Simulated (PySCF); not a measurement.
# Si2N2H8: core binding energies at several levels of theory, part 2 of 3

PySCF 2.14.0. Atoms count from 0. The steps go on from the part before.

## Step 6: Core-electron binding energies: PBE, X2C

Job settings and geometry (Å):

```
{"job": {"kind": "xps", "xc": "PBE"}, "charge": 0, "multiplicity": 1}
N     -2.227391     0.053266    -0.727646
Si    -1.003350    -0.134517     0.470424
N      0.527217    -0.436073    -0.294674
Si     2.101279     0.183197     0.115933
H     -3.171954    -0.260428    -0.541429
H     -2.208413     0.814424    -1.396215
H     -0.729947     1.044559     1.354829
H     -1.503788    -1.257004     1.325705
H      0.517609    -1.177397    -0.992277
H      2.809716    -0.592632     1.185560
H      1.962190     1.590181     0.595543
H      2.965321     0.144322    -1.104497
```

Level: delta-SCF UKS PBE, pcX-2 on the ionised atom, pcseg-1 elsewhere, spin-free X2C.

The program printed:

```text
ground state, core basis on atom 0 (N), 135 functions
  cycle   1  E = -693.96436068  |g| = 6.75e-01
  cycle   2  E = -693.65616747  |g| = 1.33e+00
  cycle   3  E = -694.06041456  |g| = 9.29e-02
  cycle   4  E = -694.06301879  |g| = 4.15e-02
  cycle   5  E = -694.06334480  |g| = 2.01e-02
  cycle   6  E = -694.06343723  |g| = 1.79e-03
  cycle   7  E = -694.06343973  |g| = 3.16e-04
  E(ground) = -694.06298576 Eh
hole in N 1s of atom 0
  cycle   1  E = -678.53085669  |g| = 1.88e+00
  cycle   2  E = -674.52355045  |g| = 2.86e+00
  cycle   3  E = -678.93847464  |g| = 6.64e-01
  cycle   4  E = -679.10228757  |g| = 5.04e-01
  cycle   5  E = -679.19477792  |g| = 2.57e-01
  cycle   6  E = -679.22449375  |g| = 3.00e-02
  cycle   7  E = -679.22502903  |g| = 8.66e-03
  cycle   8  E = -679.22507280  |g| = 2.00e-03
  cycle   9  E = -679.22507427  |g| = 5.26e-04
  cycle  10  E = -679.22507552  |g| = 2.10e-04
  E(ion) = -679.22488235 Eh   <S^2> = 0.7583   hole on atom = 1.000   binding energy = 403.765 eV
ground state, core basis on atom 1 (Si), 146 functions
  cycle   1  E = -694.12498899  |g| = 2.70e-01
  cycle   2  E = -694.12500212  |g| = 5.53e-02
  cycle   3  E = -694.12499939  |g| = 4.51e-02
  cycle   4  E = -694.12536004  |g| = 1.28e-02
  cycle   5  E = -694.12539538  |g| = 2.99e-03
  cycle   6  E = -694.12539662  |g| = 1.55e-04
  E(ground) = -694.12498128 Eh
hole in Si 1s of atom 1
  cycle   1  E = -625.29605038  |g| = 4.42e+00
  cycle   2  E = -625.01347275  |g| = 2.44e+00
  cycle   3  E = -625.82611189  |g| = 9.70e-01
  cycle   4  E = -626.28259671  |g| = 4.38e-01
  cycle   5  E = -626.35058406  |g| = 2.19e-01
  cycle   6  E = -626.37432546  |g| = 2.33e-02
  cycle   7  E = -626.37441680  |g| = 1.72e-02
  cycle   8  E = -626.37454089  |g| = 5.23e-03
  cycle   9  E = -626.37455382  |g| = 6.66e-04
  cycle  10  E = -626.37455291  |g| = 1.71e-04
  E(ion) = -626.37418663 Eh   <S^2> = 0.7513   hole on atom = 1.000   binding energy = 1843.593 eV
hole in Si 2p of atom 1
  cycle   1  E = -689.88668754  |g| = 1.24e+00
  cycle   2  E = -689.59758124  |g| = 1.30e+00
  cycle   3  E = -690.14226274  |g| = 3.64e-01
  cycle   4  E = -690.19927181  |g| = 1.74e-01
  cycle   5  E = -690.21118998  |g| = 5.88e-02
  cycle   6  E = -690.21292745  |g| = 1.47e-02
  cycle   7  E = -690.21302026  |g| = 4.17e-03
  cycle   8  E = -690.21302809  |g| = 7.06e-04
  cycle   9  E = -690.21302936  |g| = 1.51e-04
  E(ion) = -690.21268332 Eh   <S^2> = 0.7516   hole on atom = 1.002   binding energy = 106.459 eV
  2p3/2 = 106.266 eV   2p1/2 = 106.890 eV
ground state, core basis on atom 2 (N), 135 functions
  cycle   1  E = -694.06356590  |g| = 9.41e-02
  cycle   2  E = -694.06305079  |g| = 5.72e-02
  cycle   3  E = -694.06280946  |g| = 6.81e-02
  cycle   4  E = -694.06380531  |g| = 6.70e-03
  cycle   5  E = -694.06381799  |g| = 6.58e-04
  cycle   6  E = -694.06381658  |g| = 2.50e-04
  E(ground) = -694.06343628 Eh
hole in N 1s of atom 2
  cycle   1  E = -678.53400141  |g| = 1.89e+00
  cycle   2  E = -676.77994529  |g| = 2.62e+00
  cycle   3  E = -679.05518945  |g| = 6.46e-01
  cycle   4  E = -679.10073427  |g| = 5.57e-01
  cycle   5  E = -679.23986102  |g| = 1.24e-01
  cycle   6  E = -679.24704863  |g| = 1.20e-02
  cycle   7  E = -679.24712784  |g| = 4.06e-03
  cycle   8  E = -679.24713603  |g| = 7.39e-04
  cycle   9  E = -679.24713616  |g| = 2.05e-04
  E(ion) = -679.24667467 Eh   <S^2> = 0.7588   hole on atom = 1.000   binding energy = 403.185 eV
ground state, core basis on atom 3 (Si), 146 functions
  cycle   1  E = -694.11946528  |g| = 2.70e-01
  cycle   2  E = -694.11902896  |g| = 7.18e-02
  cycle   3  E = -694.11754524  |g| = 1.04e-01
  cycle   4  E = -694.11979112  |g| = 2.03e-02
  cycle   5  E = -694.11987453  |g| = 2.14e-03
  cycle   6  E = -694.11987564  |g| = 7.39e-04
  cycle   7  E = -694.11987613  |g| = 1.44e-04
  E(ground) = -694.11949696 Eh
hole in Si 1s of atom 3
  cycle   1  E = -625.29409847  |g| = 4.41e+00
  cycle   2  E = -623.38069762  |g| = 2.73e+00
  cycle   3  E = -615.60068672  |g| = 3.28e+00
  cycle   4  E = -626.18398117  |g| = 5.84e-01
  cycle   5  E = -626.31846844  |g| = 3.31e-01
  cycle   6  E = -626.35644119  |g| = 1.85e-01
  cycle   7  E = -626.37307795  |g| = 5.13e-02
  cycle   8  E = -626.37430220  |g| = 2.43e-02
  cycle   9  E = -626.37456406  |g| = 3.60e-03
  cycle  10  E = -626.37457194  |g| = 8.88e-04
  cycle  11  E = -626.37457187  |g| = 1.47e-04
  E(ion) = -626.37416440 Eh   <S^2> = 0.7514   hole on atom = 1.000   binding energy = 1843.444 eV
hole in Si 2p of atom 3
  cycle   1  E = -689.88173030  |g| = 1.23e+00
  cycle   2  E = -687.94635566  |g| = 1.78e+00
  cycle   3  E = -689.72190588  |g| = 9.71e-01
  cycle   4  E = -690.16871574  |g| = 2.16e-01
  cycle   5  E = -690.19114594  |g| = 1.86e-01
  cycle   6  E = -690.20483326  |g| = 7.07e-02
  cycle   7  E = -690.20702497  |g| = 1.88e-02
  cycle   8  E = -690.20720203  |g| = 3.91e-03
  cycle   9  E = -690.20721035  |g| = 5.35e-04
  cycle  10  E = -690.20721009  |g| = 1.41e-04
  E(ion) = -690.20680267 Eh   <S^2> = 0.7516   hole on atom = 1.002   binding energy = 106.470 eV
  2p3/2 = 106.242 eV   2p1/2 = 106.866 eV
```

Wall time 19 s (1 thread of Arm Neoverse V1, shared host); peak memory 0.51 GiB.

The holes in one table. −ε is the ground-state orbital energy:

```
       hole  stands for                 environment  ΔSCF (eV; 2p as the shell's mean)  −ε (eV)   ⟨S²⟩
  N1s on N0          N0  nitrogen bonded to Si, 2 H                             403.77    380.2  0.758
Si1s on Si1         Si1  silicon bonded to 2 N, 2 H                            1843.59   1783.6  0.751
Si2p on Si1         Si1  silicon bonded to 2 N, 2 H                             106.47     94.1  0.752
  N1s on N2          N2  nitrogen bonded to 2 Si, H                             403.18    380.2  0.759
Si1s on Si3         Si3    silicon bonded to N, 3 H                            1843.44   1783.5  0.751
Si2p on Si3         Si3    silicon bonded to N, 3 H                             106.45     94.1  0.752
```

With the spin-orbit splitting: Si1 2p3/2 106.27, 2p1/2 106.89 eV; Si3 2p3/2 106.24, 2p1/2 106.87 eV. The table gives each 2p level as the mean over the whole 2p shell (two parts 2p3/2, one part 2p1/2), which differs a little from the single hole in the log.

## Step 7: Core-electron binding energies: HF, X2C

Settings changed since step 6:

```diff
@@ -1,2 +1,2 @@
-{"job": {"kind": "xps", "xc": "PBE"}, "charge": 0, "multiplicity": 1}
+{"job": {"kind": "xps", "xc": "HF"}, "charge": 0, "multiplicity": 1}
 N     -2.227391     0.053266    -0.727646
```

Method: delta-SCF UKS HF, pcX-2 on the ionised atom, pcseg-1 elsewhere, spin-free X2C.

The program printed:

```text
ground state, core basis on atom 0 (N), 135 functions
  cycle   1  E = -692.56617831  |g| = 3.72e-01
  cycle   2  E = -692.61140719  |g| = 1.23e-01
  cycle   3  E = -692.61564783  |g| = 5.69e-02
  cycle   4  E = -692.61649661  |g| = 6.13e-03
  cycle   5  E = -692.61651445  |g| = 1.70e-03
  cycle   6  E = -692.61651563  |g| = 7.31e-04
  cycle   7  E = -692.61651582  |g| = 1.71e-04
  E(ground) = -692.61651582 Eh
hole in N 1s of atom 0
  cycle   1  E = -677.07173446  |g| = 1.84e+00
  cycle   2  E = -677.50456951  |g| = 9.83e-01
  cycle   3  E = -677.75553972  |g| = 1.02e-01
  cycle   4  E = -677.75909458  |g| = 2.14e-02
  cycle   5  E = -677.75954417  |g| = 1.32e-02
  cycle   6  E = -677.75974611  |g| = 5.92e-03
  cycle   7  E = -677.75980150  |g| = 1.63e-03
  cycle   8  E = -677.75980585  |g| = 3.88e-04
  E(ion) = -677.75980585 Eh   <S^2> = 0.7748   hole on atom = 1.000   binding energy = 404.272 eV
ground state, core basis on atom 1 (Si), 146 functions
  cycle   1  E = -692.68003010  |g| = 7.65e-02
  cycle   2  E = -692.68035485  |g| = 1.06e-02
  cycle   3  E = -692.68037348  |g| = 4.20e-03
  cycle   4  E = -692.68037730  |g| = 9.56e-04
  cycle   5  E = -692.68037762  |g| = 2.64e-04
  E(ground) = -692.68037762 Eh
hole in Si 1s of atom 1
  cycle   1  E = -623.72898971  |g| = 4.32e+00
  cycle   2  E = -624.65974670  |g| = 1.00e+00
  cycle   3  E = -624.76222280  |g| = 1.05e-01
  cycle   4  E = -624.76570694  |g| = 3.19e-02
  cycle   5  E = -624.76618472  |g| = 7.46e-03
  cycle   6  E = -624.76623020  |g| = 3.05e-03
  cycle   7  E = -624.76624436  |g| = 1.40e-03
  cycle   8  E = -624.76624880  |g| = 6.37e-04
  cycle   9  E = -624.76624951  |g| = 3.17e-04
  E(ion) = -624.76624951 Eh   <S^2> = 0.7539   hole on atom = 1.000   binding energy = 1848.038 eV
hole in Si 2p of atom 1
  cycle   1  E = -688.44487906  |g| = 1.21e+00
  cycle   2  E = -688.72090630  |g| = 4.05e-01
  cycle   3  E = -688.75508451  |g| = 4.04e-02
  cycle   4  E = -688.75581504  |g| = 1.66e-02
  cycle   5  E = -688.75599521  |g| = 6.28e-03
  cycle   6  E = -688.75604355  |g| = 3.17e-03
  cycle   7  E = -688.75606403  |g| = 1.32e-03
  cycle   8  E = -688.75606805  |g| = 5.25e-04
  cycle   9  E = -688.75606847  |g| = 2.43e-04
  E(ion) = -688.75606847 Eh   <S^2> = 0.7579   hole on atom = 1.002   binding energy = 106.786 eV
  2p3/2 = 106.583 eV   2p1/2 = 107.177 eV
ground state, core basis on atom 2 (N), 135 functions
  cycle   1  E = -692.61868039  |g| = 3.36e-02
  cycle   2  E = -692.61881910  |g| = 7.18e-03
  cycle   3  E = -692.61882922  |g| = 4.05e-03
  cycle   4  E = -692.61883273  |g| = 4.88e-04
  E(ground) = -692.61883273 Eh
hole in N 1s of atom 2
  cycle   1  E = -677.08029437  |g| = 1.85e+00
  cycle   2  E = -677.49500359  |g| = 1.04e+00
  cycle   3  E = -677.78280555  |g| = 1.09e-01
  cycle   4  E = -677.78682975  |g| = 2.11e-02
  cycle   5  E = -677.78728245  |g| = 1.25e-02
  cycle   6  E = -677.78747312  |g| = 5.68e-03
  cycle   7  E = -677.78752230  |g| = 1.49e-03
  cycle   8  E = -677.78752570  |g| = 4.25e-04
  E(ion) = -677.78752570 Eh   <S^2> = 0.7756   hole on atom = 1.000   binding energy = 403.580 eV
ground state, core basis on atom 3 (Si), 146 functions
  cycle   1  E = -692.67370220  |g| = 7.60e-02
  cycle   2  E = -692.67397484  |g| = 1.54e-02
  cycle   3  E = -692.67400982  |g| = 7.85e-03
  cycle   4  E = -692.67402335  |g| = 8.68e-04
  cycle   5  E = -692.67402371  |g| = 2.48e-04
  E(ground) = -692.67402371 Eh
hole in Si 1s of atom 3
  cycle   1  E = -623.72737501  |g| = 4.31e+00
  cycle   2  E = -624.67324588  |g| = 9.96e-01
  cycle   3  E = -624.76608377  |g| = 8.60e-02
  cycle   4  E = -624.76803622  |g| = 2.58e-02
  cycle   5  E = -624.76834068  |g| = 7.15e-03
  cycle   6  E = -624.76838231  |g| = 2.94e-03
  cycle   7  E = -624.76839705  |g| = 1.55e-03
  cycle   8  E = -624.76840369  |g| = 6.40e-04
  cycle   9  E = -624.76840467  |g| = 3.03e-04
  E(ion) = -624.76840467 Eh   <S^2> = 0.7545   hole on atom = 1.000   binding energy = 1847.806 eV
hole in Si 2p of atom 3
  cycle   1  E = -688.44200077  |g| = 1.20e+00
  cycle   2  E = -688.72731428  |g| = 3.88e-01
  cycle   3  E = -688.75354543  |g| = 3.26e-02
  cycle   4  E = -688.75405853  |g| = 1.51e-02
  cycle   5  E = -688.75421491  |g| = 6.60e-03
  cycle   6  E = -688.75427684  |g| = 3.51e-03
  cycle   7  E = -688.75430648  |g| = 1.42e-03
  cycle   8  E = -688.75431192  |g| = 4.72e-04
  E(ion) = -688.75431192 Eh   <S^2> = 0.7595   hole on atom = 1.002   binding energy = 106.661 eV
  2p3/2 = 106.472 eV   2p1/2 = 107.067 eV
```

It took 20 s on 1 thread of Arm Neoverse V1, shared host; peak memory 0.53 GiB.

Binding energies by hole, beside the orbital energy of the ground state; the difference holds orbital relaxation and, for a density functional, its self-interaction error:

```
       hole  stands for                 environment  ΔSCF (eV; 2p as the shell's mean)  −ε (eV)   ⟨S²⟩
  N1s on N0          N0  nitrogen bonded to Si, 2 H                             404.27    423.0  0.775
Si1s on Si1         Si1  silicon bonded to 2 N, 2 H                            1848.04   1876.3  0.754
Si2p on Si1         Si1  silicon bonded to 2 N, 2 H                             106.78    115.2  0.758
  N1s on N2          N2  nitrogen bonded to 2 Si, H                             403.58    422.8  0.776
Si1s on Si3         Si3    silicon bonded to N, 3 H                            1847.81   1876.1  0.754
Si2p on Si3         Si3    silicon bonded to N, 3 H                             106.67    115.2  0.760
```

With the spin-orbit splitting: Si1 2p3/2 106.58, 2p1/2 107.18 eV; Si3 2p3/2 106.47, 2p1/2 107.07 eV. The table gives each 2p level as the mean over the whole 2p shell (two parts 2p3/2, one part 2p1/2), which differs a little from the single hole in the log.

## Step 8: Core-electron binding energies: SCAN, X2C

Settings changed since step 7:

```diff
@@ -1,2 +1,2 @@
-{"job": {"kind": "xps", "xc": "HF"}, "charge": 0, "multiplicity": 1}
+{"job": {"kind": "xps", "basis": "pcX-1"}, "charge": 0, "multiplicity": 1}
 N     -2.227391     0.053266    -0.727646
```

Level: delta-SCF UKS SCAN, pcX-1 on the ionised atom, pcseg-1 elsewhere, spin-free X2C.

The program printed:

```text
ground state, core basis on atom 0 (N), 114 functions
  cycle   1  E = -694.33024630  |g| = 6.39e-01
  cycle   2  E = -694.16194368  |g| = 1.05e+00
  cycle   3  E = -694.41524737  |g| = 7.42e-02
  cycle   4  E = -694.41680792  |g| = 3.28e-02
  cycle   5  E = -694.41701632  |g| = 1.30e-02
  cycle   6  E = -694.41705303  |g| = 2.29e-03
  cycle   7  E = -694.41705479  |g| = 5.00e-04
  cycle   8  E = -694.41705664  |g| = 7.07e-05
  E(ground) = -694.48511549 Eh
hole in N 1s of atom 0
  cycle   1  E = -678.85655019  |g| = 1.85e+00
  cycle   2  E = -677.65230536  |g| = 2.20e+00
  cycle   3  E = -679.41590649  |g| = 5.27e-01
  cycle   4  E = -679.46977866  |g| = 3.93e-01
  cycle   5  E = -679.54177510  |g| = 1.02e-01
  cycle   6  E = -679.54646410  |g| = 1.17e-02
  cycle   7  E = -679.54654422  |g| = 3.84e-03
  cycle   8  E = -679.54655446  |g| = 1.21e-03
  cycle   9  E = -679.54655706  |g| = 4.61e-04
  E(ion) = -679.61401601 Eh   <S^2> = 0.7638   hole on atom = 1.000   binding energy = 404.663 eV
ground state, core basis on atom 1 (Si), 126 functions
  cycle   1  E = -694.51648484  |g| = 1.86e-01
  cycle   2  E = -694.51601522  |g| = 6.96e-02
  cycle   3  E = -694.51575733  |g| = 7.26e-02
  cycle   4  E = -694.51695212  |g| = 8.00e-03
  cycle   5  E = -694.51696084  |g| = 1.74e-03
  cycle   6  E = -694.51696220  |g| = 2.78e-04
  E(ground) = -694.54538378 Eh
hole in Si 1s of atom 1
  cycle   1  E = -625.58042705  |g| = 4.35e+00
  cycle   2  E = -625.78083232  |g| = 2.07e+00
  cycle   3  E = -626.33879964  |g| = 7.20e-01
  cycle   4  E = -626.58443178  |g| = 2.94e-01
  cycle   5  E = -626.62053340  |g| = 1.11e-01
  cycle   6  E = -626.62671146  |g| = 2.05e-02
  cycle   7  E = -626.62681320  |g| = 1.36e-02
  cycle   8  E = -626.62689423  |g| = 4.43e-03
  cycle   9  E = -626.62690268  |g| = 5.74e-04
  cycle  10  E = -626.62690382  |g| = 1.31e-04
  E(ion) = -626.66367576 Eh   <S^2> = 0.7520   hole on atom = 1.000   binding energy = 1847.155 eV
hole in Si 2p of atom 1
  cycle   1  E = -690.24078821  |g| = 1.23e+00
  cycle   2  E = -690.16469893  |g| = 1.05e+00
  cycle   3  E = -690.51704580  |g| = 2.71e-01
  cycle   4  E = -690.55116411  |g| = 1.13e-01
  cycle   5  E = -690.55635245  |g| = 3.88e-02
  cycle   6  E = -690.55711962  |g| = 8.00e-03
  cycle   7  E = -690.55713110  |g| = 6.06e-03
  cycle   8  E = -690.55714935  |g| = 7.09e-04
  cycle   9  E = -690.55714902  |g| = 1.16e-04
  E(ion) = -690.59662386 Eh   <S^2> = 0.7517   hole on atom = 1.003   binding energy = 107.451 eV
  2p3/2 = 107.258 eV   2p1/2 = 107.880 eV
ground state, core basis on atom 2 (N), 114 functions
  cycle   1  E = -694.41742081  |g| = 4.79e-02
  cycle   2  E = -694.41694246  |g| = 6.61e-02
  cycle   3  E = -694.41787139  |g| = 1.20e-02
  cycle   4  E = -694.41790171  |g| = 3.80e-03
  cycle   5  E = -694.41790767  |g| = 1.13e-03
  cycle   6  E = -694.41790629  |g| = 2.45e-04
  E(ground) = -694.48592608 Eh
hole in N 1s of atom 2
  cycle   1  E = -678.85813071  |g| = 1.86e+00
  cycle   2  E = -678.06667109  |g| = 2.12e+00
  cycle   3  E = -679.48696382  |g| = 4.56e-01
  cycle   4  E = -679.53271890  |g| = 2.70e-01
  cycle   5  E = -679.56593868  |g| = 6.89e-02
  cycle   6  E = -679.56811719  |g| = 6.23e-03
  cycle   7  E = -679.56814211  |g| = 1.91e-03
  cycle   8  E = -679.56814509  |g| = 7.47e-04
  cycle   9  E = -679.56814518  |g| = 1.61e-04
  E(ion) = -679.63487157 Eh   <S^2> = 0.7652   hole on atom = 1.000   binding energy = 404.118 eV
ground state, core basis on atom 3 (Si), 126 functions
  cycle   1  E = -694.51554037  |g| = 1.85e-01
  cycle   2  E = -694.51505733  |g| = 6.60e-02
  cycle   3  E = -694.51442642  |g| = 7.97e-02
  cycle   4  E = -694.51591048  |g| = 8.16e-03
  cycle   5  E = -694.51591938  |g| = 1.39e-03
  cycle   6  E = -694.51592044  |g| = 2.30e-04
  E(ground) = -694.54395895 Eh
hole in Si 1s of atom 3
  cycle   1  E = -625.58490138  |g| = 4.35e+00
  cycle   2  E = -624.24325009  |g| = 2.41e+00
  cycle   3  E = -622.18886548  |g| = 2.39e+00
  cycle   4  E = -626.52535969  |g| = 4.40e-01
  cycle   5  E = -626.56095558  |g| = 3.86e-01
  cycle   6  E = -626.62913552  |g| = 8.38e-02
  cycle   7  E = -626.63358786  |g| = 3.61e-02
  cycle   8  E = -626.63417956  |g| = 1.49e-02
  cycle   9  E = -626.63428470  |g| = 2.42e-03
  cycle  10  E = -626.63428898  |g| = 6.60e-04
  cycle  11  E = -626.63428955  |g| = 1.11e-04
  E(ion) = -626.67088866 Eh   <S^2> = 0.7522   hole on atom = 1.000   binding energy = 1846.920 eV
hole in Si 2p of atom 3
  cycle   1  E = -690.24225395  |g| = 1.22e+00
  cycle   2  E = -688.80684385  |g| = 1.57e+00
  cycle   3  E = -690.18049778  |g| = 8.55e-01
  cycle   4  E = -690.53462120  |g| = 1.64e-01
  cycle   5  E = -690.55002263  |g| = 1.26e-01
  cycle   6  E = -690.55657654  |g| = 4.85e-02
  cycle   7  E = -690.55765518  |g| = 1.10e-02
  cycle   8  E = -690.55771417  |g| = 2.51e-03
  cycle   9  E = -690.55771860  |g| = 4.91e-04
  E(ion) = -690.59746011 Eh   <S^2> = 0.7514   hole on atom = 1.002   binding energy = 107.390 eV
  2p3/2 = 107.159 eV   2p1/2 = 107.780 eV
```

Run time: 25 s. Hardware: 1 thread of Arm Neoverse V1, shared host; peak memory 0.45 GiB.

Binding energies by hole, beside the orbital energy of the ground state; the difference holds orbital relaxation and, for a density functional, its self-interaction error:

```
       hole  stands for                 environment  ΔSCF (eV; 2p as the shell's mean)  −ε (eV)   ⟨S²⟩
  N1s on N0          N0  nitrogen bonded to Si, 2 H                             404.66    385.3  0.764
Si1s on Si1         Si1  silicon bonded to 2 N, 2 H                            1847.16   1793.7  0.752
Si2p on Si1         Si1  silicon bonded to 2 N, 2 H                             107.47     96.4  0.752
  N1s on N2          N2  nitrogen bonded to 2 Si, H                             404.12    385.2  0.765
Si1s on Si3         Si3    silicon bonded to N, 3 H                            1846.92   1793.5  0.752
Si2p on Si3         Si3    silicon bonded to N, 3 H                             107.37     96.3  0.751
```

With the spin-orbit splitting: Si1 2p3/2 107.26, 2p1/2 107.88 eV; Si3 2p3/2 107.16, 2p1/2 107.78 eV. The table gives each 2p level as the mean over the whole 2p shell (two parts 2p3/2, one part 2p1/2), which differs a little from the single hole in the log.

[end of part 2 of 3]
